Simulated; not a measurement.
Working through energies of removing a hydrogen of CH5AsS, SMILES C[AsH]S

Program: an electronic-structure code through its Python package.

Input file `ch5ass.xyz`:
```text
8

C    -0.63800    0.50660   -0.48210
As    0.92280   -0.57140   -0.65410
S     0.90760   -1.04560    1.54620
H    -0.48980    1.28810    0.33290
H    -1.56490   -0.10080   -0.31300
H    -0.84360    1.12080   -1.44370
H     1.90500    0.66080   -0.46440
H    -0.10690   -1.91560    1.42230
```

The cells in order, each with its output:

In [1]:
```python
from dataclasses import dataclass

import dft
```

In [2]:
```python
@dataclass(frozen=True)
class RunConfig:
    basis: str = '6-31G*'
    method: str = 'mp2'
```

In [3]:
```python
opts = RunConfig()
```

In [4]:
```python
def total_energy(molecule, charge=0, unpaired=0):
    calc = molecule.calculation().basis(gaussian=opts.basis).correlation(opts.method)
    if charge:
        calc = calc.charge(charge)
    if unpaired:
        calc = calc.spin('collinear', total=unpaired)
    return calc.run(threads=1).report['free_energy_ev']
```

In [5]:
```python
def without(molecule, index):
    rest = dft.Crystal.molecule()
    for i, site in enumerate(molecule.cartesian_sites):
        if i != index:
            rest = rest.atom(site.symbol, site.position_ang)
    return rest

ch5ass = dft.Crystal.molecule_from_extxyz('ch5ass.xyz')

whole = total_energy(ch5ass, 0)
hydrogen = total_energy(dft.Crystal.molecule().atom('H', (0, 0, 0)), 0, 1)
print(f'E(molecule) = {whole:.5f} eV, E(H) = {hydrogen:.5f} eV')
for index in [5, 6, 7]:
    radical = total_energy(without(ch5ass, index), 0, 1)
    print(f'H{index}: homolysis {23.060548 * (radical + hydrogen - whole):.1f} kcal/mol')
```
```text
E(molecule) = -72727.90071 eV, E(H) = -13.55761 eV
H5: homolysis 102.7 kcal/mol
H6: homolysis 63.3 kcal/mol
H7: homolysis 74.8 kcal/mol
```

Total energies depend on the basis set; only differences at equal settings carry meaning. The geometry is a force-field or estimated start, not a minimum of this method, and the basis set is short of its limit. All parts are taken at fixed geometry, without zero-point energy. The whole script took 12 s on 1 thread of Arm Neoverse V1, with other jobs on the host, peak memory 0.26 GiB.

(Lines on the test bed's own set-up are left out of the output.)
